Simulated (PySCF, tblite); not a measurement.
# C₈H₁₁AsO: infrared bands, NMR shifts and electronic excitations in gas and solvents, part 2 of 2

tblite 0.8.0 and PySCF 2.14.0. Atoms count from 0.

## 6. Ultraviolet spectrum: CAM-B3LYP/def2-SVPD

What the job is given:

```
{"job": {"kind": "uv", "xc": "CAM-B3LYP", "basis": "def2-SVPD", "ip": true}, "charge": 0, "multiplicity": 1}
C      3.510208    -0.058082     0.181176
C      2.840379     0.043509     1.361888
O      1.506926     0.039554     1.144774
C      1.299154    -0.062903    -0.190890
C     -0.104154    -0.113086    -0.651317
C     -0.971732     1.054024    -0.151066
C     -2.437915     0.644521    -0.145392
C     -2.546627    -0.680476     0.597567
As    -1.049686    -1.808255    -0.045850
C      2.504283    -0.129278    -0.834195
H      4.589801    -0.077871     0.048153
H      3.157723     0.126235     2.397826
H     -0.092453    -0.143443    -1.749427
H     -0.795360     1.952617    -0.764762
H     -0.660870     1.305305     0.876546
H     -2.796185     0.519057    -1.182131
H     -3.065607     1.425402     0.316957
H     -2.402528    -0.539256     1.680884
H     -3.508817    -1.192951     0.453488
H     -1.689479    -2.056359    -1.413891
H      2.651147    -0.218205    -1.908252
```

Method: TDDFT CAM-B3LYP/def2-SVPD, vertical, gas phase, core orbitals frozen in the response.

What it wrote:

```text
coarse grid: 81144 points
cycle   1  E = -2621.8689600423  dE =  1.090e+00  |g| = 5.146e-01  |ddm| = 1.127e+01
cycle   2  E = -2621.8764262273  dE = -7.466e-03  |g| = 5.369e-01  |ddm| = 1.860e+00
cycle   3  E = -2621.9265271155  dE = -5.010e-02  |g| = 8.659e-02  |ddm| = 8.181e-01
cycle   4  E = -2621.9276159361  dE = -1.089e-03  |g| = 4.430e-02  |ddm| = 2.190e-01
cycle   5  E = -2621.9280111695  dE = -3.952e-04  |g| = 1.129e-02  |ddm| = 1.090e-01
cycle   6  E = -2621.9280435905  dE = -3.242e-05  |g| = 2.852e-03  |ddm| = 4.208e-02
cycle   7  E = -2621.9280455882  dE = -1.998e-06  |g| = 7.548e-04  |ddm| = 8.360e-03
final grid: 173040 points
cycle   8  E = -2621.9280535344  dE = -4.035e-08  |g| = 9.230e-04  |ddm| = 1.368e-02
cycle   9  E = -2621.9280533523  dE =  1.820e-07  |g| = 1.271e-03  |ddm| = 4.429e-03
cycle  10  E = -2621.9280537564  dE = -4.041e-07  |g| = 7.482e-05  |ddm| = 2.569e-03
cycle  11  E = -2621.9280537577  dE = -1.276e-09  |g| = 2.164e-05  |ddm| = 1.830e-04
cycle  12  E = -2621.9280537579  dE = -1.810e-10  |g| = 1.294e-05  |ddm| = 1.227e-04
converged SCF energy = -2621.9280537579

Static polarisability (au): isotropic 124.905, principal 107.324 112.061 155.330

Singlet excitations
state   eV       nm        f      main configurations
  1   5.6841    218.1   0.33634   H->L 0.83
  2   5.9229    209.3   0.02838   H->L+1 0.64, H-1->L+1 0.12
  3   6.0543    204.8   0.04500   H->L+2 0.72, H-1->L 0.10
  4   6.1427    201.8   0.03431   H-1->L 0.66
  5   6.3959    193.8   0.02565   H-1->L+1 0.56, H->L+1 0.11, H->L+3 0.11
  6   6.5694    188.7   0.01910   H->L+3 0.72, H-1->L+1 0.10
  7   6.7918    182.5   0.07173   H-1->L+2 0.32, H->L+5 0.28, H->L+10 0.13
  8   6.8284    181.6   0.04154   H-1->L+2 0.42, H->L+5 0.21, H-2->L 0.08
  9   7.0405    176.1   0.01643   H->L+5 0.36, H->L+10 0.16, H-2->L 0.15
 10   7.0942    174.8   0.03019   H->L+4 0.53, H->L+6 0.17, H->L+8 0.09

Triplet excitations (Tamm-Dancoff, eV): 3.8375 5.0165 5.2408 5.3375
Vertical ionisation energy (delta-SCF) = 8.0044 eV
```

It took 8.8 min on 1 thread of Arm Neoverse V1, shared host; peak memory 1.7 GiB.

The orbitals next to the gap, with their largest atomic shares:

```
orbital      eV                       atoms
 HOMO−3  -10.07  C7 27 %, As8 24 %, C4 11 %
 HOMO−2   -9.33   C0 29 %, C9 25 %, O2 23 %
 HOMO−1   -8.24  As8 58 %, C7 10 %, H19 7 %
   HOMO   -7.41   C1 23 %, C3 20 %, C9 15 %
   LUMO    1.02   As8 27 %, C3 11 %, C4 9 %
 LUMO+1    1.08  As8 21 %, H19 12 %, C7 9 %
 LUMO+2    1.41   As8 15 %, C9 12 %, C1 8 %
```

With each of the 10 states as a Gaussian band of 0.4 eV half-width at 1/e, the curve within the window shown has maxima at 216 nm (ε 16,000), 183 nm (ε 6,900) L/(mol cm). Beyond the last state computed it falls off for lack of states. The curve at chosen wavelengths:

| nm | ε (L/mol/cm) |
| --- | --- |
| 168 | 1542 |
| 171 | 2788 |
| 174 | 4263 |
| 177 | 5630 |
| 180 | 6547 |
| 183 | 6850 |
| 186 | 6646 |
| 189 | 6241 |
| 192 | 5991 |
| 195 | 6169 |
| 198 | 6915 |
| 201 | 8236 |
| 204 | 10017 |
| 208 | 12676 |
| 211 | 14430 |
| 214 | 15570 |
| 217 | 15836 |
| 220 | 15152 |
| 223 | 13646 |
| 226 | 11588 |
| 229 | 9304 |
| 232 | 7085 |
| 235 | 5134 |
| 238 | 3552 |
| 241 | 2354 |
| 244 | 1500 |

Further results of this job:

```
           property  computed
  dipole moment (D)      1.24
polarisability (Å³)     18.51
 HOMO–LUMO gap (eV)      8.43
      −ε(HOMO) (eV)      7.41
```

## 7. Shielding tensors: CAM-B3LYP/pcSseg-1

The job, as its differences from that of step 6:

```diff
@@ -1,2 +1,2 @@
-{"job": {"kind": "uv", "xc": "CAM-B3LYP", "basis": "def2-SVPD", "ip": true}, "charge": 0, "multiplicity": 1}
+{"job": {"kind": "nmr", "xc": "CAM-B3LYP", "basis": "pcSseg-1", "pop": false}, "charge": 0, "multiplicity": 1}
 C      3.510208    -0.058082     0.181176
```

Method: GIAO CAM-B3LYP/pcSseg-1 NMR shielding, non-relativistic, gas phase.

What it wrote:

```text
coarse grid: 81144 points
cycle   1  E = -2622.1205855211  dE =  1.077e+00  |g| = 8.475e-01  |ddm| = 4.383e+00
cycle   2  E = -2622.1284058998  dE = -7.820e-03  |g| = 7.213e-01  |ddm| = 8.446e-01
cycle   3  E = -2622.1893669040  dE = -6.096e-02  |g| = 1.534e-01  |ddm| = 4.726e-01
cycle   4  E = -2622.1928705670  dE = -3.504e-03  |g| = 5.558e-02  |ddm| = 1.141e-01
cycle   5  E = -2622.1933501005  dE = -4.795e-04  |g| = 1.231e-02  |ddm| = 4.769e-02
cycle   6  E = -2622.1933843972  dE = -3.430e-05  |g| = 4.216e-03  |ddm| = 1.610e-02
cycle   7  E = -2622.1933885529  dE = -4.156e-06  |g| = 9.317e-04  |ddm| = 4.839e-03
final grid: 173040 points
cycle   8  E = -2622.1934044880  dE =  3.574e-10  |g| = 1.109e-03  |ddm| = 3.253e-03
cycle   9  E = -2622.1934042876  dE =  2.005e-07  |g| = 1.474e-03  |ddm| = 2.234e-03
cycle  10  E = -2622.1934047559  dE = -4.684e-07  |g| = 1.036e-04  |ddm| = 1.288e-03
cycle  11  E = -2622.1934047579  dE = -2.011e-09  |g| = 2.128e-05  |ddm| = 1.117e-04
cycle  12  E = -2622.1934047581  dE = -1.614e-10  |g| = 1.185e-05  |ddm| = 5.412e-05
converged SCF energy = -2622.1934047581

GIAO shielding tensors (ppm)
atom      isotropic    diamagn.    paramagn.     s11        s22        s33       span
  0 C       63.323     259.925    -196.601    -28.282     62.706    155.547    183.829
  1 C       33.454     248.562    -215.108    -50.134     47.441    103.054    153.188
  2 O       33.084     399.449    -366.365   -102.457    -46.807    248.515    350.973
  3 C       15.722     252.516    -236.793    -67.901     20.169     94.899    162.800
  4 C      145.345     243.717     -98.371    112.150    154.474    169.412     57.262
  5 C      143.698     245.205    -101.507    114.767    153.370    162.956     48.190
  6 C      145.669     247.222    -101.553    119.831    152.279    164.898     45.067
  7 C      155.419     249.550     -94.131    130.114    159.446    176.696     46.583
  8 As    1390.834    2873.499   -1482.665   1120.987   1511.384   1540.132    419.146
  9 C       69.682     253.722    -184.040    -14.403     73.191    150.259    164.662
 10 H       24.983      29.391      -4.408     22.993     25.101     26.855      3.862
 11 H       24.069      28.584      -4.514     20.919     24.654     26.636      5.717
 12 H       28.002      32.855      -4.853     23.245     26.399     34.363     11.119
 13 H       29.276      30.377      -1.102     24.205     27.783     35.840     11.635
 14 H       29.587      31.185      -1.598     24.032     29.837     34.891     10.859
 15 H       29.842      30.390      -0.547     25.593     27.072     36.861     11.268
 16 H       29.122      28.181       0.942     23.683     26.300     37.384     13.701
 17 H       29.842      30.160      -0.318     24.939     27.116     37.471     12.532
 18 H       29.578      28.626       0.952     24.350     26.409     37.975     13.625
 19 H       27.932      30.815      -2.883     21.474     23.865     38.457     16.983
 20 H       25.220      32.798      -7.578     22.393     24.782     28.486      6.093
```

Wall time 84 s (1 thread of Arm Neoverse V1, shared host); peak memory 1.6 GiB.

In short: δ C3 166.7, C1 149.0, C0 119.1, C9 112.8, H11 7.26, H10 6.34 ppm.

## 8. Nuclear shieldings: PBE0/pcSseg-1 in acetonitrile

The job, as its differences from that of step 7:

```diff
@@ -1,2 +1,2 @@
-{"job": {"kind": "nmr", "xc": "CAM-B3LYP", "basis": "pcSseg-1", "pop": false}, "charge": 0, "multiplicity": 1}
+{"job": {"kind": "nmr", "xc": "PBE0", "basis": "pcSseg-1", "solvent": "acetonitrile", "pop": true}, "charge": 0, "multiplicity": 1}
 C      3.510208    -0.058082     0.181176
```

Level: GIAO PBE0/pcSseg-1 NMR shielding, non-relativistic, IEF-PCM acetonitrile.

What it wrote:

```text
coarse grid: 81144 points
cycle   1  E = -2621.4793527703  dE =  7.574e-01  |g| = 8.361e-01  |ddm| = 4.422e+00
cycle   2  E = -2621.4528710572  dE =  2.648e-02  |g| = 8.011e-01  |ddm| = 9.621e-01
cycle   3  E = -2621.5473642801  dE = -9.449e-02  |g| = 1.636e-01  |ddm| = 6.246e-01
cycle   4  E = -2621.5521554509  dE = -4.791e-03  |g| = 5.198e-02  |ddm| = 1.301e-01
cycle   5  E = -2621.5525651021  dE = -4.097e-04  |g| = 1.346e-02  |ddm| = 4.270e-02
cycle   6  E = -2621.5526040860  dE = -3.898e-05  |g| = 4.006e-03  |ddm| = 1.400e-02
cycle   7  E = -2621.5526076198  dE = -3.534e-06  |g| = 7.720e-04  |ddm| = 4.192e-03
final grid: 173040 points
cycle   8  E = -2621.5526745527  dE =  5.442e-08  |g| = 1.123e-03  |ddm| = 4.167e-03
cycle   9  E = -2621.5526741221  dE =  4.305e-07  |g| = 1.766e-03  |ddm| = 2.694e-03
cycle  10  E = -2621.5526748471  dE = -7.249e-07  |g| = 1.692e-04  |ddm| = 1.614e-03
cycle  11  E = -2621.5526748531  dE = -6.026e-09  |g| = 2.176e-05  |ddm| = 1.637e-04
cycle  12  E = -2621.5526748532  dE = -9.322e-11  |g| = 8.664e-06  |ddm| = 3.163e-05
converged SCF energy = -2621.5526748532

GIAO shielding tensors (ppm)
atom      isotropic    diamagn.    paramagn.     s11        s22        s33       span
  0 C       68.242     260.598    -192.357    -18.404     65.255    157.874    176.278
  1 C       38.330     248.402    -210.073    -40.730     49.373    106.345    147.075
  2 O       32.920     398.234    -365.314   -102.185    -44.991    245.936    348.122
  3 C       21.435     252.450    -231.014    -58.141     25.878     96.569    154.710
  4 C      146.419     243.172     -96.753    110.985    157.994    170.278     59.293
  5 C      145.487     245.940    -100.452    116.176    155.519    164.767     48.591
  6 C      147.629     248.318    -100.690    120.468    155.228    167.190     46.721
  7 C      156.575     250.092     -93.516    128.964    162.127    178.634     49.670
  8 As    1438.173    2874.482   -1436.309   1171.294   1544.938   1598.287    426.993
  9 C       74.471     252.569    -178.099     -4.675     74.663    153.425    158.100
 10 H       24.636      29.817      -5.181     22.526     24.607     26.774      4.248
 11 H       23.714      28.237      -4.523     20.473     24.260     26.409      5.936
 12 H       27.489      32.276      -4.787     22.703     25.715     34.048     11.345
 13 H       29.044      30.113      -1.070     23.844     27.486     35.801     11.956
 14 H       29.529      30.795      -1.266     23.910     29.768     34.911     11.001
 15 H       29.609      30.251      -0.642     25.288     26.749     36.789     11.501
 16 H       28.908      28.123       0.785     23.332     25.980     37.411     14.079
 17 H       29.547      29.744      -0.197     24.479     26.796     37.365     12.886
 18 H       29.260      28.581       0.679     23.766     26.071     37.944     14.178
 19 H       27.648      30.589      -2.940     21.101     23.383     38.461     17.360
 20 H       24.859      32.503      -7.643     21.877     24.639     28.062      6.185
```

Run time: 62 s. Hardware: 1 thread of Arm Neoverse V1, shared host; peak memory 1.5 GiB.

In short: δ C3 164.0, C1 147.1, C0 117.2, C9 111.0, H11 7.53, H10 6.60 ppm.

## 9. Shielding tensors: PBE0/pcSseg-1 in chloroform

The job, as its differences from that of step 8:

```diff
@@ -1,2 +1,2 @@
-{"job": {"kind": "nmr", "xc": "PBE0", "basis": "pcSseg-1", "solvent": "acetonitrile", "pop": true}, "charge": 0, "multiplicity": 1}
+{"job": {"kind": "nmr", "xc": "PBE0", "basis": "pcSseg-1", "solvent": "chloroform", "pop": false}, "charge": 0, "multiplicity": 1}
 C      3.510208    -0.058082     0.181176
```

Method: GIAO PBE0/pcSseg-1 NMR shielding, non-relativistic, IEF-PCM chloroform.

What it wrote:

```text
coarse grid: 81144 points
cycle   1  E = -2621.4769137583  dE =  7.597e-01  |g| = 8.371e-01  |ddm| = 4.422e+00
cycle   2  E = -2621.4489833364  dE =  2.793e-02  |g| = 8.059e-01  |ddm| = 9.729e-01
cycle   3  E = -2621.5450848067  dE = -9.610e-02  |g| = 1.681e-01  |ddm| = 6.381e-01
cycle   4  E = -2621.5501732903  dE = -5.088e-03  |g| = 5.338e-02  |ddm| = 1.372e-01
cycle   5  E = -2621.5506066521  dE = -4.334e-04  |g| = 1.473e-02  |ddm| = 4.545e-02
cycle   6  E = -2621.5506547890  dE = -4.814e-05  |g| = 4.192e-03  |ddm| = 1.561e-02
cycle   7  E = -2621.5506586841  dE = -3.895e-06  |g| = 8.260e-04  |ddm| = 4.467e-03
final grid: 173040 points
cycle   8  E = -2621.5507255172  dE =  9.009e-08  |g| = 1.214e-03  |ddm| = 4.308e-03
cycle   9  E = -2621.5507249745  dE =  5.426e-07  |g| = 1.942e-03  |ddm| = 3.076e-03
cycle  10  E = -2621.5507258719  dE = -8.974e-07  |g| = 1.939e-04  |ddm| = 1.858e-03
cycle  11  E = -2621.5507258803  dE = -8.390e-09  |g| = 2.599e-05  |ddm| = 1.947e-04
cycle  12  E = -2621.5507258804  dE = -1.228e-10  |g| = 9.437e-06  |ddm| = 3.390e-05
converged SCF energy = -2621.5507258804

GIAO shielding tensors (ppm)
atom      isotropic    diamagn.    paramagn.     s11        s22        s33       span
  0 C       68.337     260.509    -192.173    -18.139     65.524    157.625    175.764
  1 C       38.534     248.440    -209.906    -40.523     49.874    106.250    146.773
  2 O       32.309     398.162    -365.854   -103.233    -45.479    245.638    348.871
  3 C       21.908     252.246    -230.339    -57.291     26.158     96.856    154.147
  4 C      146.449     243.226     -96.777    111.203    157.624    170.520     59.317
  5 C      145.515     245.824    -100.308    116.240    155.559    164.747     48.507
  6 C      147.487     248.287    -100.799    120.610    154.838    167.014     46.403
  7 C      156.648     250.095     -93.447    129.516    161.941    178.486     48.970
  8 As    1435.954    2874.160   -1438.205   1170.264   1545.213   1592.386    422.122
  9 C       74.401     252.819    -178.418     -4.858     75.035    153.027    157.885
 10 H       24.719      29.770      -5.051     22.627     24.707     26.823      4.196
 11 H       23.785      28.310      -4.525     20.577     24.325     26.452      5.875
 12 H       27.581      32.380      -4.799     22.803     25.847     34.094     11.291
 13 H       29.073      30.152      -1.079     23.882     27.527     35.810     11.927
 14 H       29.505      30.755      -1.250     23.884     29.738     34.894     11.010
 15 H       29.659      30.299      -0.640     25.340     26.819     36.818     11.478
 16 H       28.924      28.167       0.757     23.359     26.008     37.407     14.048
 17 H       29.583      29.771      -0.187     24.539     26.826     37.385     12.847
 18 H       29.307      28.662       0.645     23.848     26.121     37.953     14.105
 19 H       27.713      30.613      -2.900     21.173     23.499     38.467     17.293
 20 H       24.946      32.559      -7.614     22.004     24.684     28.150      6.147
```

It took 58 s on 1 thread of Arm Neoverse V1, shared host; peak memory 1.6 GiB.

In short: δ C3 163.3, C1 146.6, C0 116.8, C9 110.8, H11 7.46, H10 6.53 ppm.

## 10. Side by side: NMR shifts

Shifts (ppm) of some atoms, chosen among heavy atoms and hydrogens apart, with basis size and wall time:

```
                          run     C3     C1     C0   H20   H12     O2  As8  functions  time
                PBE0/pcSseg-1  161.3  145.3  116.1  6.14  3.50  303.5  477        249  60 s
           CAM-B3LYP/pcSseg-1  166.7  149.0  119.1  6.11  3.33  305.5  492        249  84 s
PBE0/pcSseg-1 in acetonitrile  164.0  147.1  117.2  6.38  3.75  310.1  477        249  62 s
  PBE0/pcSseg-1 in chloroform  163.3  146.6  116.8  6.30  3.67  308.7  478        249  58 s
```

The continuum's effect on the ground state:

```
     solvent      ε  polarisation energy (Eh)  μ (D)
  chloroform   4.71                   -0.0050   1.64
acetonitrile  35.69                   -0.0075   1.86
```

## 11. Outcome

The summary covers parts 1 to 2.

| quantity | value |
| --- | --- |
| strongest single infrared mode (GFN2-xTB) | 1833 cm⁻¹, 790 km/mol |
| zero-point energy (GFN2-xTB) | 104.3 kcal/mol |
| point group | C1 |
| rotational constants (main isotopes) | 1.99, 0.63, 0.56 GHz |
| 13C shifts against TMS (PBE0/pcSseg-1) | 161.3, 145.3, 116.1, 110.4, 38.9, 37.9, 37.2, 27.7 ppm |
| 1H shifts against TMS (PBE0/pcSseg-1) | 7.30, 6.36, 6.14, 3.50, 3.49, 2.29, 2.12, 1.85, 1.79, 1.56, 1.53 ppm |
| 17O shifts against H2O (PBE0/pcSseg-1) | 303.5 ppm |
| 75As shifts against AsH3 (PBE0/pcSseg-1) | 477 ppm |
| lowest singlet (CAM-B3LYP/def2-SVPD) | 5.68 eV (218 nm), f = 0.336 |
| lowest triplet | 3.84 eV |
| vertical ionisation energy (ΔSCF) | 8.00 eV |
| range of the shift of O2 (PBE0/pcSseg-1 runs) | 303.5 to 310.1 ppm |

**Reading.** The optimisation took 98 steps and gained 0.298 eV; among the close pairs (by a distance rule), C1–O2 changed most, from 1.299 to 1.346 Å (GFN2-xTB). No mode is imaginary among the 57: a minimum at this level. The strongest single mode, at 1833 cm⁻¹, moves mainly H19. GFN2-xTB is a fitted tight-binding method: band positions and strengths are rough. Its intensities can rank the bands wrongly. Over 9 steps the energy fell by 0.320 eV; of the close pairs, C3–C9 changed most, 1.325 to 1.368 Å (PBE0/def2-SVP). No frequency check was run at this level, so the end point may be a saddle. At PBE0/pcSseg-1: The widest tensor belongs to As8: span 413 ppm, with a paramagnetic part of -1440 ppm. NICS(1)zz of -24 ppm above the planar ring from C0 marks a diatropic (aromatic) ring current. The lowest singlet, at 5.68 eV, is HOMO→LUMO 0.83 and is bright. The lowest triplet lies 1.85 eV below the lowest singlet (triplets in Tamm-Dancoff, singlets in full TDDFT). ΔSCF puts the ionisation energy at 8.00 eV, 0.60 eV above −ε(HOMO). At one level, PBE0/pcSseg-1: In ppm, O2 moves most: its shift spreads over 6.6 ppm, from 303.5 (PBE0/pcSseg-1) to 310.1 (PBE0/pcSseg-1 in acetonitrile). Most of that comes from the computed reference, not from the atom's own shielding. Spin-orbit coupling is left out, which matters for shieldings and couplings at and beside the heavy atoms.
